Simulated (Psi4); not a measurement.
# SnH2F (SMILES [F][SnH2]): UCAM-B3LYP/def2-TZVPD (core potential, sweep point 4)

Aim: the vertical ionisation energy of SnH2F at UCAM-B3LYP/def2-TZVPD (core potential, sweep point 4), from 2 runs. 

The results are computed with Psi4 1.11.

4 further runs of the same task are left out: 4 set aside as unsound or not needed.

## Step 1: The structure to begin with

SnH2F has 4 atoms, charge 0, and is taken as a doublet. As SMILES, `[F][SnH2]`. The shape is that of a PBE0-D4/def2-TZVP optimisation.

Bond lengths: F1–Sn2 1.932 Å, Sn2–H3 1.726 Å, Sn2–H4 1.726 Å. Angles: F1–Sn2–H3 103.3°, F1–Sn2–H4 103.3°, H3–Sn2–H4 113.3°.

## Step 2: A single-point energy at UCAM-B3LYP/def2-TZVPD (core potential, sweep point 4)

Contents of job.inp:

```
memory 1600 mb

molecule {
  0 2
  F     -1.552600    -0.190000     0.640700
  Sn     0.028300    -0.242200    -0.468300
  H      1.184100    -1.054400     0.524100
  H      0.395700     1.426200    -0.716700
  units angstrom
  symmetry c1
}

set basis def2-TZVPD
set reference uks
set puream true
set scf_type pk
set dft_radial_points 50
set dft_spherical_points 194
set maxiter 150

result, w = energy("cam-b3lyp", return_wfn=True)
```

Launch:

```console
$ psi4 -n 1 job.inp job.out
```

job.out:

```text
Psi4 1.11 release

   => Loading Basis Set <=

    Name: DEF2-TZVPD
    Role: ORBITAL
    Keyword: BASIS

    !!!  WARNING: ECP capability is in beta. Please check occupations closely.  !!!

         ---------------------------------------------------------
                                   SCF
                              UKS Reference
                        1 Threads,   1525 MiB Core
         ---------------------------------------------------------

  ==> Geometry <==

    Molecular point group: c1
    Full point group: C1

    Geometry (in Angstrom), charge = 0, multiplicity = 2:

       Center              X                  Y                   Z               Mass
    ------------   -----------------  -----------------  -----------------  -----------------
         F           -1.378656075055     0.039038875050     0.954162994478    18.998403162730
         SN           0.202243924945    -0.013161124950    -0.154837005522   119.902201630000
         H            1.358043924945    -0.825361124950     0.837562994478     1.007825032230
         H            0.569643924945     1.655238875050    -0.403237005522     1.007825032230

  Running in c1 symmetry.

  Rotational constants: A =      2.98623  B =      0.26527  C =      0.25432 [cm^-1]
  Rotational constants: A =  89524.90084  B =   7952.45730  C =   7624.38983 [MHz]
  Nuclear repulsion =   71.224961374238049

  Charge       = 0
  Multiplicity = 2
  Electrons    = 33
  Nalpha       = 17
  Nbeta        = 16

  ==> Algorithm <==

  SCF Algorithm Type is PK.
  DIIS enabled.
  MOM disabled.
  Fractional occupation disabled.
  Guess Type is SAD.
  Energy threshold   = 1.00e-06
  Density threshold  = 1.00e-06
  Integral threshold = 1.00e-12

  ==> Primary Basis <==

  Basis Set: DEF2-TZVPD
    Blend: DEF2-TZVPD
    Number of shells: 42
    Number of basis functions: 114
    Number of Cartesian functions: 130
    Spherical Harmonics?: true
    Max angular momentum: 3

  Core potential: DEF2-TZVPD
    Number of shells: 4
    Number of ECP primitives: 18
    Number of ECP core electrons: 28
    Max angular momentum: 3

  ==> DFT Potential <==

   => LibXC <=

    Version 7.1.2

   => Composite Functional: CAM-B3LYP <=

    CAM-B3LYP Hyb-GGA Exchange-Correlation Functional

    Deriv               =              1
    GGA                 =           TRUE
    Meta                =          FALSE

    Exchange Hybrid     =           TRUE
    MP2 Hybrid          =          FALSE

   => Exchange Functionals <=

    0.3500         Becke 88 [omega = 0.3300]
    0.4600   Short-range recipe for B88 functional - erf [omega = 0.3300]

   => Exact (HF) Exchange <=

    0.4600            HF,LR [omega = 0.3300]
    0.1900               HF

   => Correlation Functionals <=

    0.1900   Vosko, Wilk & Nusair (VWN5)
    0.8100   Lee, Yang & Parr

   => LibXC Density Thresholds  <==

    XC_HYB_GGA_XC_CAM_B3LYP:  1.00E-14

   => Molecular Quadrature <=

    Radial Scheme          =       TREUTLER
    Pruning Scheme         =           NONE
    Nuclear Scheme         =       TREUTLER

    Blocking Scheme        =         OCTREE
    BS radius alpha        =              1
    Pruning alpha          =              1
    Radial Points          =             50
    Spherical Points       =            194
    Total Points           =          38180
    Total Blocks           =            349
    Max Points             =            255
    Max Functions          =            114
    Weights Tolerance      =       1.00E-15

  ==> Integral Setup <==

  Using in-core PK algorithm.
   Calculation information:
      Number of atoms:                   4
      Number of AO shells:              42
      Number of primitives:             68
      Number of atomic orbitals:       130
      Number of basis functions:       114

      Integral cutoff                 1.00e-12
      Number of threads:                 1

  Performing in-core PK
  Using 64461870 doubles for integral storage.
  We computed 394467 shell quartets total.
  Whereas there are 408156 unique shell quartets.

  Computing range-separated integrals for PK
  We computed 394467 wK shell quartets total.
  Whereas there are 408156 wK unique shell quartets.

  ==> DiskJK: Disk-Based J/K Matrices <==

    J tasked:                  Yes
    K tasked:                  Yes
    wK tasked:                 Yes
    Omega:               3.300E-01
    Memory [MiB]:             1034
    Schwarz Cutoff:          1E-12

  Cached 100.0% of DFT collocation blocks in 0.107 [GiB].

  Minimum eigenvalue in the overlap matrix is 8.9626319129E-04.
  Reciprocal condition number of the overlap matrix is 1.4731983319E-04.
    Using symmetric orthogonalization.

  ==> Pre-Iterations <==

  SCF Guess: Superposition of Atomic Densities via on-the-fly atomic UHF (no occupation information).

   -------------------------
    Irrep   Nso     Nmo
   -------------------------
     A        114     114
   -------------------------
    Total     114     114
   -------------------------

  ==> Iterations <==

                        Total Energy        Delta E     RMS |[F,P]|

   @UKS iter SAD:  -313.74457439596313   -3.13745e+02   0.00000e+00
   @UKS iter   1:  -315.14865960927432   -1.40409e+00   6.24463e-03 ADIIS/DIIS
   @UKS iter   2:  -315.07627763071173    7.23820e-02   8.27572e-03 ADIIS/DIIS
   @UKS iter   3:  -315.32623245041697   -2.49955e-01   1.57133e-03 ADIIS/DIIS
   @UKS iter   4:  -315.33568479236919   -9.45234e-03   1.96099e-04 ADIIS/DIIS
   @UKS iter   5:  -315.33587986189480   -1.95070e-04   4.94703e-05 DIIS
   @UKS iter   6:  -315.33590580587651   -2.59440e-05   1.31786e-05 DIIS
   @UKS iter   7:  -315.33590952085916   -3.71498e-06   6.05410e-06 DIIS
   @UKS iter   8:  -315.33591019651857   -6.75659e-07   1.35530e-06 DIIS
   @UKS iter   9:  -315.33591026887547   -7.23569e-08   6.20624e-07 DIIS
  Energy and wave function converged.

  ==> Post-Iterations <==

   Electrons on quadrature grid:
      Nalpha   =   16.9999726368 ; deviation = -2.736e-05
      Nbeta    =   15.9999736079 ; deviation = -2.639e-05
      Ntotal   =   32.9999462447 ; deviation = -5.376e-05

   @Spin Contamination Metric:   3.378444279E-03
   @S^2 Expected:                7.500000000E-01
   @S^2 Observed:                7.533784443E-01
   @S   Expected:                5.000000000E-01
   @S   Observed:                5.000000000E-01

    Orbital Energies [Eh]
    ---------------------

    Alpha Occupied:

       1A    -24.703443     2A     -5.200865     3A     -3.545363
       4A     -3.542810     5A     -3.539385     6A     -1.218603
       7A     -1.123217     8A     -1.123038     9A     -1.119450
      10A     -1.118422    11A     -1.103323    12A     -0.604017
      13A     -0.471079    14A     -0.465739    15A     -0.455872
      16A     -0.403775    17A     -0.293548

    Alpha Virtual:

      18A     -0.005110    19A      0.020431    20A      0.045872
      21A      0.054034    22A      0.084731    23A      0.090442
      24A      0.093113    25A      0.096236    26A      0.106761
      27A      0.130531    28A      0.138941    29A      0.168399
      30A      0.207254    31A      0.208709    32A      0.211752
      33A      0.236350    34A      0.247120    35A      0.252681
      36A      0.274760    37A      0.300816    38A      0.320537
      39A      0.331460    40A      0.349923    41A      0.379925
      42A      0.397687    43A      0.412049    44A      0.413380
      45A      0.442284    46A      0.511422    47A      0.514575
      48A      0.586309    49A      0.624383    50A      0.662356
      51A      0.671287    52A      0.731241    53A      0.802462
      54A      0.802919    55A      0.824460    56A      0.846885
      57A      0.871883    58A      0.877328    59A      0.891632
      60A      1.030964    61A      1.038707    62A      1.044534
      63A      1.113193    64A      1.135865    65A      1.159974
      66A      1.189749    67A      1.247622    68A      1.251720
      69A      1.271376    70A      1.272595    71A      1.515182
      72A      1.719063    73A      1.786289    74A      1.812261
      75A      1.822246    76A      2.227409    77A      2.239629
      78A      2.329989    79A      2.342722    80A      2.347469
      81A      2.369920    82A      2.392158    83A      2.394864
      84A      2.396346    85A      2.437622    86A      2.456373
      87A      2.563209    88A      2.579119    89A      2.732714
      90A      2.834486    91A      2.870735    92A      3.461034
      93A      3.488809    94A      3.610465    95A      3.784403
      96A      4.218046    97A      6.981001    98A      6.981787
      99A      6.986193   100A      6.986705   101A      7.030616
     102A      7.037806   103A      7.110773   104A      8.554335
     105A      8.555027   106A      8.598072   107A      8.616688
     108A      8.818446   109A     36.345856   110A     36.923326
     111A     37.029699   112A     37.067960   113A     57.043169
     114A    112.793922

    Beta Occupied:

       1A    -24.701324     2A     -5.198545     3A     -3.541897
       4A     -3.540568     5A     -3.538689     6A     -1.214304
       7A     -1.119591     8A     -1.118315     9A     -1.115927
      10A     -1.115789    11A     -1.099968    12A     -0.583105
      13A     -0.461665    14A     -0.455792    15A     -0.448605
      16A     -0.385139

    Beta Virtual:

      17A     -0.102715    18A      0.000813    19A      0.022045
      20A      0.056007    21A      0.057020    22A      0.083729
      23A      0.092969    24A      0.093756    25A      0.095447
      26A      0.110062    27A      0.133262    28A      0.143813
      29A      0.177079    30A      0.206938    31A      0.208179
      32A      0.211818    33A      0.237645    34A      0.252784
      35A      0.257492    36A      0.284728    37A      0.306528
      38A      0.322688    39A      0.332303    40A      0.358685
      41A      0.386807    42A      0.401727    43A      0.413567
      44A      0.417076    45A      0.449728    46A      0.517524
      47A      0.522655    48A      0.590880    49A      0.626678
      50A      0.664535    51A      0.675367    52A      0.733225
      53A      0.810000    54A      0.810806    55A      0.834160
      56A      0.855310    57A      0.879897    58A      0.887063
      59A      0.901102    60A      1.041844    61A      1.044620
      62A      1.052358    63A      1.121466    64A      1.142152
      65A      1.165626    66A      1.193012    67A      1.259956
      68A      1.265152    69A      1.275816    70A      1.282114
      71A      1.517857    72A      1.736229    73A      1.801418
      74A      1.829001    75A      1.837470    76A      2.239779
      77A      2.254021    78A      2.337179    79A      2.348928
      80A      2.349586    81A      2.373967    82A      2.396695
      83A      2.399667    84A      2.403111    85A      2.444254
      86A      2.461970    87A      2.570217    88A      2.583738
      89A      2.739038    90A      2.848836    91A      2.890000
      92A      3.466267    93A      3.490261    94A      3.617741
      95A      3.788094    96A      4.220931    97A      6.983614
      98A      6.985387    99A      6.989076   100A      6.989606
     101A      7.034666   102A      7.039883   103A      7.114005
     104A      8.559186   105A      8.560412   106A      8.604880
     107A      8.619289   108A      8.823518   109A     36.346300
     110A     36.926609   111A     37.029762   112A     37.068797
     113A     57.045289   114A    112.780440

    Final Occupation by Irrep:
              A
    DOCC [    16 ]
    SOCC [     1 ]
    NA   [    17 ]
    NB   [    16 ]

  @UKS Final Energy:  -315.33591026887547

   => Energetics <=

    Nuclear Repulsion Energy =             71.2249613742380490
    One-Electron Energy =                -659.1362796653693295
    Two-Electron Energy =                 293.8772334094114740
    DFT Exchange-Correlation Energy =     -21.3018253871556951
    Empirical Dispersion Energy =           0.0000000000000000
    VV10 Nonlocal Energy =                  0.0000000000000000
    Total Energy =                       -315.3359102688754660

  UHF NO Occupations:
  HONO-2 :   15  A 1.9993408
  HONO-1 :   16  A 1.9992090
  HONO-0 :   17  A 1.0000000
  LUNO+0 :   18  A 0.0007910
  LUNO+1 :   19  A 0.0006592
  LUNO+2 :   20  A 0.0001590
  LUNO+3 :   21  A 0.0000327

Computation Completed

Properties will be evaluated at   0.000000,   0.000000,   0.000000 [a0]

Properties computed using the SCF density matrix

 Multipole Moments:

 ------------------------------------------------------------------------------------
     Multipole            Electronic (a.u.)      Nuclear  (a.u.)        Total (a.u.)
 ------------------------------------------------------------------------------------

 L = 1.  Multiply by 2.5417464519 to convert [e a0] to [Debye]
 Dipole X            :         12.2418446          -11.3966557            0.8451889
 Dipole Y            :         -1.7698526            1.6850364           -0.0848162
 Dipole Z            :        -11.3183373           10.6115281           -0.7068092
 Magnitude           :                                                    1.1050417

 ------------------------------------------------------------------------------------

	total time  =          7 seconds =       0.12 minutes

    Psi4 run time: 0:00:07.40
```

Run time: 8.1 s. Hardware: 1 thread of AMD EPYC 9R45 (Zen 5), shared host; peak memory 0.8 GiB.

[end of part 1 of 2]
